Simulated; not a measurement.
# CdIn2O2: a trial structure relaxed, part 3 of 3

The task: take a trial cell of CdIn2O2 to zero force and stress.

DFT PBE, scalar-relativistic, plane waves, PAW.

### 7 Final relaxation

The end of the coarse run is made exact in the group found at a tolerance of 0.06 Å and reduced to its primitive cell.

Input file input.yaml:

```yaml
crystal:
  lattice:
    - [3.224426705, 0.0, 0.0]
    - [0.0, 3.224426705, 0.0]
    - [0.0, 0.0, 10.0906745427]
  atoms:
    - { symbol: Cd, position: [0.0, 0.0, 0.0] }
    - { symbol: In, position: [0.5, 0.5, 0.6978911473] }
    - { symbol: In, position: [0.5, 0.5, 0.3021088527] }
    - { symbol: O, position: [0.5, 0.5, 0.5] }
    - { symbol: O, position: [0.5, 0.5, 0.0] }
basis:
  ecutwfc: 420
kpoints:
  mp_grid: { grid: [12, 12, 4] }
hamiltonian:
  xc: pbe
scf:
  occupations: { method: gaussian, width: 0.1 }
output:
  forces: true
  stress: true
  eigenvalues: true
  write_density: true
  write_potential: true
  elf: true
  volumetric_format: npy
relax:
  adjacent_minimum: "off"
  f_tol: 0.01
  max_steps: 80
  cell: { stress_tol: 0.05 }
```

Command:

```console
$ dft run input.yaml --threads 1 --pin off --max-ram 2560MiB --backend cpu --events-out ev --progress --plain --runs-dir out
```

Output:

```text
Warning: RAYON_NUM_THREADS=1 ignored (pool sized by the plan → 1); use --threads N
[... 10 set-up lines as earlier in the session ...]
Crystal: 5 atoms, lattice volume = 104.912 Å³
Basis set: ecut = 420 eV, 2065 PW (Γ), exchange–correlation on 48×48×144 points (8 copies of the dense FFT grid, shifted against one another)
Bands: 35, of which v1, the nominal top of the filled ones, is band 29 counted from 1 (28 counted from 0)
[... 2 set-up lines as earlier in the session ...]
k-points: 84 of 576
[... 10 set-up lines as earlier in the session ...]
SCF iter   1: F=—  HF=-20582.284415 eV  |F-HF|=—  |Δ(HF+E_count)|=         —  Δρ=3.71e-3  dr2=4.23e-2  ethr=1.77e-3  ⟨swp⟩=6.4  Hψ=11569  notcnv=0  defer=2
preconditioner: auto → LDOS  [metal: Δε(μ)=0.036 eV  Ē_g=13.337 eV  σ=0.100 eV  W_gap=0.20  n_scr=26 (ndim 8)  ℏωp=25.6 eV  f_vac=0.041  D(μ)=1.15/eV (n_scr^D=4)  β→1.0]
SCF iter   2: F=—  HF=-20582.280325 eV  |F-HF|=—  |Δ(HF+E_count)|=   4.09e-3  Δρ=2.60e-3  dr2=7.38e-3  ethr=7.30e-5  ⟨swp⟩=2.2  Hψ=5211  notcnv=0  defer=10
SCF iter   3: F=—  HF=-20582.279558 eV  |F-HF|=—  |Δ(HF+E_count)|=   7.67e-4  Δρ=1.50e-3  dr2=2.06e-3  ethr=1.27e-5  ⟨swp⟩=2.0  Hψ=5104  notcnv=0  defer=11
SCF iter   4: F=—  HF=-20582.279063 eV  |F-HF|=—  |Δ(HF+E_count)|=   4.95e-4  Δρ=2.38e-4  dr2=5.59e-5  ethr=3.56e-6  ⟨swp⟩=2.0  Hψ=3996  notcnv=0  defer=11
SCF iter   5: F=—  HF=-20582.278837 eV  |F-HF|=—  |Δ(HF+E_count)|=   2.26e-4  Δρ=6.56e-5  dr2=3.35e-6  ethr=9.65e-8  ⟨swp⟩=2.0  Hψ=4893  notcnv=0  defer=11
SCF iter   6: F=—  HF=-20582.278837 eV  |F-HF|=—  |Δ(HF+E_count)|=   1.22e-7  Δρ=1.60e-5  dr2=2.49e-7  ethr=5.78e-9  ⟨swp⟩=2.0  Hψ=5258  notcnv=0  defer=11
SCF iter   7: F=-20582.278837 eV  HF=-20582.278837 eV  |F-HF|=6.97e-9  |Δ(HF+E_count)|=   4.79e-8  Δρ=5.03e-6  dr2=2.24e-8  ethr=1.72e-10  ⟨swp⟩=12.2  Hψ=20692  notcnv=0
SCF 1 converged in 7 iterations: F = -20582.278837 eV  dr2 = 2.24e-8
relax step   1: F+E_penalty+E_count = -20582.27883697 eV  Δ(F+E_penalty+E_count) = +0.000e0 eV  max|allowed force component| = 5.103e-2 eV/Å  Δτ_max = 0.0000 Å  P = +0.039 GPa  Ω = 104.912 Å³  (7 SCF iters, dr2 threshold 1.00e-7 eV, accepted)
Crystal: 5 atoms, lattice volume = 105.999 Å³
Basis set: ecut = 420 eV, 2067 PW (Γ), exchange–correlation on 48×48×144 points (8 copies of the dense FFT grid, shifted against one another)
Initial density: handed on by an earlier stage of this run
Initial wavefunctions: those handed on with the density
iter 1 solved again at ethr=6.08e-6 eV; its pass at ethr=3.10e-3 eV (dr2=3.52e-3 eV) is discarded
SCF iter   1: F=—  HF=-20582.280428 eV  |F-HF|=—  |Δ(HF+E_count)|=         —  Δρ=1.65e-3  dr2=3.72e-3  ethr=6.08e-6  ⟨swp⟩=1.2  Hψ=14125  notcnv=0
preconditioner: auto → LDOS  [metal: Δε(μ)=0.021 eV  Ē_g=13.294 eV  σ=0.100 eV  W_gap=0.12  n_scr=28 (ndim 8)  ℏωp=25.5 eV  f_vac=0.039  D(μ)=1.28/eV (n_scr^D=4)  β→1.0]
SCF iter   2: F=—  HF=-20582.280260 eV  |F-HF|=—  |Δ(HF+E_count)|=   1.68e-4  Δρ=1.24e-3  dr2=1.76e-3  ethr=6.08e-6  ⟨swp⟩=2.0  Hψ=4977  notcnv=0
SCF iter   3: F=—  HF=-20582.279748 eV  |F-HF|=—  |Δ(HF+E_count)|=   5.12e-4  Δρ=3.06e-4  dr2=1.28e-4  ethr=3.04e-6  ⟨swp⟩=2.0  Hψ=4973  notcnv=0
SCF iter   4: F=—  HF=-20582.279530 eV  |F-HF|=—  |Δ(HF+E_count)|=   2.18e-4  Δρ=7.47e-5  dr2=1.02e-5  ethr=2.20e-7  ⟨swp⟩=3.0  Hψ=5154  notcnv=0
SCF iter   5: F=—  HF=-20582.279530 eV  |F-HF|=—  |Δ(HF+E_count)|=   1.24e-7  Δρ=3.75e-5  dr2=1.16e-6  ethr=1.76e-8  ⟨swp⟩=2.0  Hψ=4712  notcnv=0
SCF iter   6: F=-20582.279530 eV  HF=-20582.279530 eV  |F-HF|=1.48e-8  |Δ(HF+E_count)|=   3.37e-8  Δρ=9.91e-6  dr2=6.89e-8  ethr=2.81e-10  ⟨swp⟩=10.7  Hψ=20874  notcnv=0
SCF 2 converged in 6 iterations: F = -20582.279530 eV  dr2 = 6.89e-8
  Residual-converged pass: ⟨swp⟩=1.0  Hψ=3279  notcnv=0  max |occ|·‖R‖ = 7.0e-9 eV (tolerance 1.0e-8 eV)  dr2=6.89e-8  dr2_onsite=3.39e-9  max |Δocc| = 3.8e-10
relax step   2: F+E_penalty+E_count = -20582.27952981 eV  Δ(F+E_penalty+E_count) = -6.928e-4 eV  max|allowed force component| = 1.046e-4 eV/Å  Δτ_max = 0.0232 Å  P = -0.045 GPa  Ω = 105.999 Å³  energy of the carried Pulay correction = -1.817e-3 eV  (6 SCF iters, dr2 threshold 1.63e-7 eV, accepted)
Crystal: 5 atoms, lattice volume = 107.292 Å³
Basis set: ecut = 420 eV, 2107 PW (Γ), exchange–correlation on 48×48×144 points (8 copies of the dense FFT grid, shifted against one another)
iter 1 solved again at ethr=1.38e-5 eV; its pass at ethr=3.10e-3 eV (dr2=8.00e-3 eV) is discarded
SCF iter   1: F=—  HF=-20582.281204 eV  |F-HF|=—  |Δ(HF+E_count)|=         —  Δρ=2.49e-3  dr2=8.24e-3  ethr=1.38e-5  ⟨swp⟩=1.8  Hψ=14703  notcnv=0
preconditioner: auto → LDOS  [metal: Δε(μ)=0.002 eV  Ē_g=13.271 eV  σ=0.100 eV  W_gap=0.01  n_scr=28 (ndim 8)  ℏωp=25.3 eV  f_vac=0.037  D(μ)=1.27/eV (n_scr^D=4)  β→1.0]
SCF iter   2: F=—  HF=-20582.281226 eV  |F-HF|=—  |Δ(HF+E_count)|=   2.14e-5  Δρ=2.35e-3  dr2=6.20e-3  ethr=1.38e-5  ⟨swp⟩=2.0  Hψ=5294  notcnv=0
SCF iter   3: F=—  HF=-20582.279468 eV  |F-HF|=—  |Δ(HF+E_count)|=   1.76e-3  Δρ=4.22e-4  dr2=2.36e-4  ethr=1.07e-5  ⟨swp⟩=2.0  Hψ=4971  notcnv=0
SCF iter   4: F=—  HF=-20582.279442 eV  |F-HF|=—  |Δ(HF+E_count)|=   2.59e-5  Δρ=1.30e-4  dr2=2.62e-5  ethr=4.06e-7  ⟨swp⟩=2.4  Hψ=4708  notcnv=0
SCF iter   5: F=—  HF=-20582.279406 eV  |F-HF|=—  |Δ(HF+E_count)|=   3.64e-5  Δρ=5.57e-5  dr2=2.56e-6  ethr=4.52e-8  ⟨swp⟩=2.1  Hψ=5167  notcnv=0
SCF iter   6: F=—  HF=-20582.279406 eV  |F-HF|=—  |Δ(HF+E_count)|=   5.42e-8  Δρ=1.57e-5  dr2=1.67e-7  ethr=4.41e-9  ⟨swp⟩=2.0  Hψ=5285  notcnv=0
SCF iter   7: F=-20582.279406 eV  HF=-20582.279406 eV  |F-HF|=2.20e-9  |Δ(HF+E_count)|=   7.80e-8  Δρ=2.91e-6  dr2=7.25e-9  ethr=2.59e-10  ⟨swp⟩=9.1  Hψ=18824  notcnv=0
SCF 3 converged in 7 iterations: F = -20582.279406 eV  dr2 = 7.25e-9
relax step   3: F+E_penalty+E_count = -20582.27940622 eV  Δ(F+E_penalty+E_count) = +1.236e-4 eV  max|allowed force component| = 5.293e-3 eV/Å  Δτ_max = 0.0366 Å  P = +0.025 GPa  Ω = 107.292 Å³  energy of the carried Pulay correction = -3.953e-3 eV  (7 SCF iters, dr2 threshold 1.50e-7 eV, accepted)
Initial wavefunctions: pseudopotential atomic-orbital guess (no wavefunctions were taken with the density)
iter 1 solved again at ethr=8.30e-8 eV; its pass at ethr=3.10e-3 eV (dr2=4.81e-5 eV) is discarded
SCF iter   1: F=—  HF=-20582.284234 eV  |F-HF|=—  |Δ(HF+E_count)|=         —  Δρ=2.07e-4  dr2=6.25e-6  ethr=8.30e-8  ⟨swp⟩=3.1  Hψ=19702  notcnv=0
preconditioner: auto → LDOS  [metal: Δε(μ)=0.003 eV  Ē_g=13.259 eV  σ=0.100 eV  W_gap=0.02  n_scr=28 (ndim 8)  ℏωp=25.3 eV  f_vac=0.037  D(μ)=1.25/eV (n_scr^D=4)  β→1.0]
SCF iter   2: F=—  HF=-20582.284331 eV  |F-HF|=—  |Δ(HF+E_count)|=   9.70e-5  Δρ=1.01e-4  dr2=9.07e-6  ethr=1.08e-8  ⟨swp⟩=2.0  Hψ=5047  notcnv=0
SCF iter   3: F=—  HF=-20582.284329 eV  |F-HF|=—  |Δ(HF+E_count)|=   2.23e-6  Δρ=3.22e-5  dr2=1.01e-6  ethr=1.08e-8  ⟨swp⟩=2.0  Hψ=5012  notcnv=0
SCF iter   4: F=—  HF=-20582.284329 eV  |F-HF|=—  |Δ(HF+E_count)|=   1.29e-7  Δρ=7.26e-6  dr2=3.62e-8  ethr=1.75e-9  ⟨swp⟩=2.0  Hψ=4730  notcnv=0
SCF iter   5: F=—  HF=-20582.284329 eV  |F-HF|=—  |Δ(HF+E_count)|=   9.15e-9  Δρ=1.33e-6  dr2=1.46e-9  ethr=6.24e-11  ⟨swp⟩=2.0  Hψ=5355  notcnv=0
SCF iter   6: F=—  HF=-20582.284329 eV  |F-HF|=—  |Δ(HF+E_count)|=  5.46e-11  Δρ=2.81e-7  dr2=1.01e-10  ethr=2.52e-12  ⟨swp⟩=2.0  Hψ=5140  notcnv=0
SCF iter   7: F=-20582.284329 eV  HF=-20582.284329 eV  |F-HF|=3.64e-12  |Δ(HF+E_count)|=  4.37e-11  Δρ=8.49e-8  dr2=7.92e-12  ethr=1.00e-12  ⟨swp⟩=6.0  Hψ=12560  notcnv=0
SCF 4 converged in 7 iterations: F = -20582.284329 eV  dr2 = 7.92e-12
relax step   4: F+E_penalty+E_count = -20582.28432899 eV  Δ(F+E_penalty+E_count) = -4.923e-3 eV  max|allowed force component| = 6.564e-3 eV/Å  Δτ_max = 0.0000 Å  P = +0.090 GPa  Ω = 107.292 Å³  stress off target by 1.87e-1 GPa  SCF on the basis re-selected at this cell (its energy is not comparable with the rows above)  (7 SCF iters)
basis re-selected at this cell: Δ(F+E_penalty+E_count) = -4.923e-3 eV, ΔP = +0.065 GPa vs the last step (what re-selecting the basis moved, of the pressure what is left beyond the Pulay correction that the steps carried, after the strain that the cell walked since its last selection, with what the two solves' SCF thresholds leave and, on support functions, any second-order correction that the steps lacked; it is no measure of the basis error at this ecutwfc). This SCF's stress stands 1.87e-1 GPa from its target on what of the cell is left free (relax.cell.stress_tol is 5.00e-2 GPa) and its largest allowed force component is 6.56e-3 eV/Å (relax.f_tol is 1.00e-2 eV/Å): not within both, so this SCF does not close the relaxation
Crystal: 5 atoms, lattice volume = 108.293 Å³
iter 1 solved again at ethr=4.37e-6 eV; its pass at ethr=3.10e-3 eV (dr2=2.54e-3 eV) is discarded
SCF iter   1: F=—  HF=-20582.283715 eV  |F-HF|=—  |Δ(HF+E_count)|=         —  Δρ=1.26e-3  dr2=2.66e-3  ethr=4.37e-6  ⟨swp⟩=1.3  Hψ=14158  notcnv=0
preconditioner: auto → LDOS  [metal: Δε(μ)=0.019 eV  Ē_g=13.240 eV  σ=0.100 eV  W_gap=0.11  n_scr=28 (ndim 8)  ℏωp=25.2 eV  f_vac=0.037  D(μ)=1.21/eV (n_scr^D=4)  β→1.0]
SCF iter   2: F=—  HF=-20582.283706 eV  |F-HF|=—  |Δ(HF+E_count)|=   8.40e-6  Δρ=1.22e-3  dr2=1.81e-3  ethr=4.37e-6  ⟨swp⟩=2.0  Hψ=5014  notcnv=0
SCF iter   3: F=—  HF=-20582.283188 eV  |F-HF|=—  |Δ(HF+E_count)|=   5.18e-4  Δρ=2.15e-4  dr2=5.57e-5  ethr=3.11e-6  ⟨swp⟩=2.0  Hψ=4926  notcnv=0
SCF iter   4: F=—  HF=-20582.283252 eV  |F-HF|=—  |Δ(HF+E_count)|=   6.37e-5  Δρ=7.43e-5  dr2=8.41e-6  ethr=9.60e-8  ⟨swp⟩=2.0  Hψ=4807  notcnv=0
SCF iter   5: F=—  HF=-20582.283252 eV  |F-HF|=—  |Δ(HF+E_count)|=   4.89e-7  Δρ=2.85e-5  dr2=6.67e-7  ethr=1.45e-8  ⟨swp⟩=2.5  Hψ=5254  notcnv=0
SCF iter   6: F=-20582.283252 eV  HF=-20582.283252 eV  |F-HF|=1.06e-8  |Δ(HF+E_count)|=   5.39e-8  Δρ=7.77e-6  dr2=3.93e-8  ethr=1.51e-10  ⟨swp⟩=10.2  Hψ=20417  notcnv=0
SCF 5 converged in 6 iterations: F = -20582.283252 eV  dr2 = 3.93e-8
relax step   5: F+E_penalty+E_count = -20582.28325168 eV  Δ(F+E_penalty+E_count) = +1.077e-3 eV  max|allowed force component| = 7.848e-3 eV/Å  Δτ_max = 0.0185 Å  P = -0.028 GPa  Ω = 108.293 Å³  energy of the carried Pulay correction = -1.599e-3 eV  (6 SCF iters, dr2 threshold 8.79e-8 eV, accepted)
iter 1 solved again at ethr=6.05e-8 eV; its pass at ethr=3.10e-3 eV (dr2=3.51e-5 eV) is discarded
SCF iter   1: F=—  HF=-20582.284840 eV  |F-HF|=—  |Δ(HF+E_count)|=         —  Δρ=7.66e-5  dr2=7.22e-7  ethr=6.05e-8  ⟨swp⟩=3.2  Hψ=19741  notcnv=0
preconditioner: auto → LDOS  [metal: Δε(μ)=0.023 eV  Ē_g=13.232 eV  σ=0.100 eV  W_gap=0.13  n_scr=28 (ndim 8)  ℏωp=25.2 eV  f_vac=0.036  D(μ)=1.20/eV (n_scr^D=4)  β→1.0]
SCF iter   2: F=—  HF=-20582.284955 eV  |F-HF|=—  |Δ(HF+E_count)|=   1.15e-4  Δρ=3.11e-5  dr2=8.48e-7  ethr=1.24e-9  ⟨swp⟩=2.0  Hψ=5054  notcnv=0
SCF iter   3: F=—  HF=-20582.284955 eV  |F-HF|=—  |Δ(HF+E_count)|=   2.23e-7  Δρ=1.14e-5  dr2=9.68e-8  ethr=1.24e-9  ⟨swp⟩=2.0  Hψ=4988  notcnv=0
SCF iter   4: F=—  HF=-20582.284955 eV  |F-HF|=—  |Δ(HF+E_count)|=   7.12e-8  Δρ=2.15e-6  dr2=2.45e-9  ethr=1.67e-10  ⟨swp⟩=2.0  Hψ=4880  notcnv=0
SCF iter   5: F=—  HF=-20582.284955 eV  |F-HF|=—  |Δ(HF+E_count)|=   4.26e-9  Δρ=8.08e-7  dr2=5.43e-10  ethr=4.22e-12  ⟨swp⟩=2.0  Hψ=5376  notcnv=0
SCF iter   6: F=—  HF=-20582.284955 eV  |F-HF|=—  |Δ(HF+E_count)|=  2.18e-11  Δρ=2.87e-7  dr2=6.68e-11  ethr=1.00e-12  ⟨swp⟩=2.9  Hψ=5609  notcnv=0
SCF iter   7: F=-20582.284955 eV  HF=-20582.284955 eV  |F-HF|=1.09e-11  |Δ(HF+E_count)|=  4.37e-11  Δρ=9.16e-8  dr2=8.08e-12  ethr=1.00e-12  ⟨swp⟩=6.0  Hψ=12882  notcnv=0
SCF 6 converged in 7 iterations: F = -20582.284955 eV  dr2 = 8.08e-12
relax step   6: F+E_penalty+E_count = -20582.28495524 eV  Δ(F+E_penalty+E_count) = -1.704e-3 eV  max|allowed force component| = 7.450e-3 eV/Å  Δτ_max = 0.0000 Å  P = -0.004 GPa  Ω = 108.293 Å³  stress off target by 1.04e-2 GPa  SCF on the basis re-selected at this cell (its energy is not comparable with the rows above)  (7 SCF iters)
basis re-selected at this cell: Δ(F+E_penalty+E_count) = -1.704e-3 eV, ΔP = +0.023 GPa vs the last step (what re-selecting the basis moved, of the pressure what is left beyond the Pulay correction that the steps carried, after the strain that the cell walked since its last selection, with what the two solves' SCF thresholds leave and, on support functions, any second-order correction that the steps lacked; it is no measure of the basis error at this ecutwfc). This SCF's stress stands 1.04e-2 GPa from its target on what of the cell is left free (relax.cell.stress_tol is 5.00e-2 GPa) and its largest allowed force component is 7.45e-3 eV/Å (relax.f_tol is 1.00e-2 eV/Å): within both
SCF converged after 7 iterations
Free energy (F): -20582.284955 eV
Harris-Foulkes:  -20582.284955 eV  (|F-HF|=1.09e-11)
Internal energy: -20582.278956 eV  (E = F + TS)
E sigma→0 (E₀):  -20582.281956 eV
Entropy (-TS):   -0.005999 eV (-1.200 meV/atom)
Fermi energy:    7.325209 eV
--- Per-component energies (eV) ---
  E_band       = -626.535822
  E_kinetic    = 1333.093841
  E_local      = -7909.082631  (includes V_loc(G=0)·N_el)
  E_nonlocal   = 866.015954
  E_hartree    = 3451.645902
  E_xc         = -752.004645
  E_vxc        = -604.227115  (∫ρ·V_xc dr)
  E_paw        = -12707.498610  (= ΣΔE_a)
  E_vpaw       = -1215.632704  (= ΣTr[D̂ρ^β])
  E_aug_tail   = 0.004834  (compensation charges beyond the density's cutoff)
  E_ewald      = -4864.453602
  E_smearing   = -0.005999  (= −TS)
  E_closure    = 0.000000  (closes the sum)
  Σ components = -20582.284955   (vs F -20582.284955, Δ=0.00e0)
--- Forces (eV/Å), atoms counted from 1 ---
  atom   1  Cd     0.00000000    -0.00000000     0.00000000
  atom   2  In    -0.00000000     0.00000000    -0.00745048
  atom   3  In     0.00000000    -0.00000000     0.00745048
  atom   4  O      0.00000000     0.00000000     0.00000000
  atom   5  O     -0.00000000    -0.00000000     0.00000000
  max |Σ_I F_I| component: 9.47e-30 eV/Å
--- Stress (GPa, compression-positive) ---
       -0.010448      -0.000000      -0.000000
       -0.000000      -0.010448       0.000000
       -0.000000       0.000000       0.007530
  P = ⅓ Tr σ = -0.0045 GPa (-0.045 kbar)
--- Band table (eV; the first three rows and the last of 84) ---
  k-point 0: bands = ["-94.4187", "-55.6663", "-55.4186", "-55.4186", "-10.3508", "-10.1983", "-7.0990", "-7.0974", "-6.9751", "-6.6235", "-6.6231", "-6.5602", "-6.5602", "-6.5293", "-6.5293", "-6.1034", "-0.8545", "-0.4709", "-0.2873", "-0.2873", "-0.0559", "-0.0184", "1.6984", "3.4867", "4.7745", "4.7745", "5.9906", "6.5216", "6.5216", "6.8024", "10.9971", "11.3386", "15.4485", "15.4485", "15.7091"]
  k-point 1: bands = ["-94.4187", "-55.6663", "-55.4186", "-55.4186", "-10.3478", "-10.2016", "-7.0990", "-7.0974", "-6.9736", "-6.6235", "-6.6231", "-6.5602", "-6.5602", "-6.5293", "-6.5293", "-6.1043", "-0.8545", "-0.5122", "-0.2873", "-0.2873", "-0.0559", "0.0832", "1.5118", "3.8366", "4.7746", "4.7746", "5.4191", "6.5214", "6.5214", "7.2953", "10.1754", "12.2932", "14.9294", "15.4361", "15.4361"]
  k-point 2: bands = ["-94.4187", "-55.6663", "-55.4186", "-55.4186", "-10.3447", "-10.2051", "-7.0990", "-7.0974", "-6.9721", "-6.6235", "-6.6230", "-6.5602", "-6.5602", "-6.5293", "-6.5293", "-6.1053", "-0.8544", "-0.5446", "-0.2874", "-0.2874", "-0.0559", "0.1889", "1.3361", "4.5344", "4.6300", "4.7748", "4.7748", "6.5213", "6.5213", "7.6819", "9.6992", "13.1002", "14.1196", "15.4246", "15.4246"]
  k-point 83: bands = ["-94.4176", "-55.6644", "-55.4310", "-55.4310", "-9.9519", "-9.9287", "-6.9405", "-6.9386", "-6.7624", "-6.7043", "-6.7043", "-6.6630", "-6.6630", "-6.4803", "-6.4800", "-5.6117", "-0.5695", "-0.5695", "-0.3567", "0.2505", "0.6278", "3.0510", "3.0510", "3.3362", "5.0532", "5.0532", "5.1775", "8.4619", "8.4619", "8.4643", "9.0683", "9.2998", "9.2998", "9.4720", "11.6823"]
--- Relaxed structure (4 steps of the walk, 4 accepted, 2 SCFs on fresh bases) ---
  F+E_penalty+E_count = -20582.28495524 eV   max|allowed force component| = 7.450e-3 eV/Å   (the final SCF, on the basis selected at the relaxed cell)
  cell:  # Å, volume = 108.2927 Å³
    - [3.2126594119066523, -4.526132837667902e-34, 8.476212405087161e-33]
    - [-4.526132837667902e-34, 3.2126594119066523, 5.431359405201482e-34]
    - [2.528970619019584e-32, 1.699715487324771e-33, 10.492276570592047]
  atoms:
    - { symbol: Cd, position: [-2.4095655564231963e-33, 1.8825835979566156e-36, -1.375308236242166e-19] }
    - { symbol: In, position: [0.5000000000000001, 0.5000000000000001, 0.6901372569112642] }
    - { symbol: In, position: [0.5000000000000001, 0.5000000000000001, 0.30986274308873607] }
    - { symbol: O, position: [0.5000000000000001, 0.5000000000000001, 0.5000000000000001] }
    - { symbol: O, position: [0.5000000000000001, 0.5000000000000001, -1.375308236242166e-19] }
```

Wall time 2.8 min (1 thread of Intel Xeon at 2.70GHz, shared host); peak memory 0.57 GiB.

Relaxation path:

```
step  E - E(step 1) (eV/cell)  largest force component (eV/Å)  pressure (GPa)  volume (Å³)
   1                   0.0000                          0.0510            0.04       104.91
   2                  -0.0007                          0.0001           -0.05       106.00
   3                  -0.0006                          0.0053            0.02       107.29
   4                  -0.0055                          0.0066            0.09       107.29
   5                  -0.0044                          0.0078           -0.03       108.29
   6                  -0.0061                          0.0075            0.00       108.29
```

Step 1 is the start. Steps 4, 6 each repeat the geometry before them on a plane-wave basis chosen anew, so the energy can jump there without any move. The walk judges its steps with a correction for the finite basis (Pulay term) that this column leaves out, so accepted steps can climb here and lower ones be refused.

|  | before | after | change |
| --- | --- | --- | --- |
| a (Å) | 3.224 | 3.213 | -0.4 % |
| b (Å) | 3.224 | 3.213 | -0.4 % |
| c (Å) | 10.091 | 10.492 | +4.0 % |
| volume (Å³/atom) | 20.98 | 21.66 | +3.2 % |
| shortest distance (Å) | 1.997 | 1.995 | -0.1 % |
| space group (0.01 Å) | P4/mmm | P4/mmm | same |

Forces and stress were held to the start's 16 operations: a distortion of lower symmetry was not tested.

Density in a lattice plane of the grid's cell (edges 3.21 and 10.49 Å, at 0.500 of the third edge), which holds In and O.

Ten even steps from ' ' (0.03 e/Å³) to '@' (11.43 e/Å³):
```
      ..::..    
                
                
                
      ..::..    
    ..++@@++..  
      --++--    
                
      ..::..    
      --**--    
      ..::..    
                
      --++--    
    ..++@@++..  
      ..::..    
                
                
                
      ..::..    
      --**--    
```
Columns run along the first of these edges and rows up along the second, over one cell in 8 and 20 even steps from the bottom left corner. Atoms in the plane (fractional): In at (0.50, 0.69), In at (0.50, 0.31), O at (0.50, 0.50), O at (0.50, 1.00).

ELF in the same plane.

Ten even steps from ' ' (0.00) to '@' (0.83):
```
  ..**@@@@@@**..
    ::++**++::  
      ......    
::--------------
==------::------
==----      ----
::::--..  ..--::
  ....::::::....
  ::##@@@@@@##::
  --@@@@==@@@@--
  ::##@@@@@@##::
  ....::::::....
::::--..  ..--::
==----      ----
==------::------
::--------------
      ......    
    ::++**++::  
  ..**@@@@@@**..
  ::%%%%==%%%%::
```
Columns run along the first of these edges and rows up along the second, over one cell in 8 and 20 even steps from the bottom left corner. Atoms in the plane (fractional): In at (0.50, 0.69), In at (0.50, 0.31), O at (0.50, 0.50), O at (0.50, 1.00).

Both are smooth fields of the valence electrons: close to the nuclei they are not physical.

The highest ELF values outside the cores: 0.85 in the shell around O, 0.6 Å from O; 0.84 beside O, off the lines to its neighbours, 0.7 Å from O.

### 8 Summary of results

The summary covers parts 1 to 3. Changes of volume or cell count from the first structure of part 1.

```
                                                              quantity                                                                       value
                                symmetry at the end (tolerance 0.05 Å)                                                space group P4/mmm (No. 123)
                                                     conventional cell  a = 3.213 Å, b = 3.213 Å, c = 10.492 Å, α = 90.00°, β = 90.00°, γ = 90.00°
                                                                volume                                                               21.66 Å³/atom
energy over the elements (uncorrected; H, N, O, F and Cl as molecules)                                                               -0.44 eV/atom
                                                       gap on the mesh                                                                none (metal)
```

What this shows: The space group P4/mmm (No. 123) is kept, and the volume per atom grows by 5.3 % from the first guess. It lies below the elements, which doesn't yet make it stable: competing phases were not computed in this session. No finished test with a distortion of lower symmetry is shown, so the end may be a saddle point. A spin-polarised run here lost its starting moments, which speaks against magnetism, though one start doesn't rule it out. Other magnetic orders were not searched.
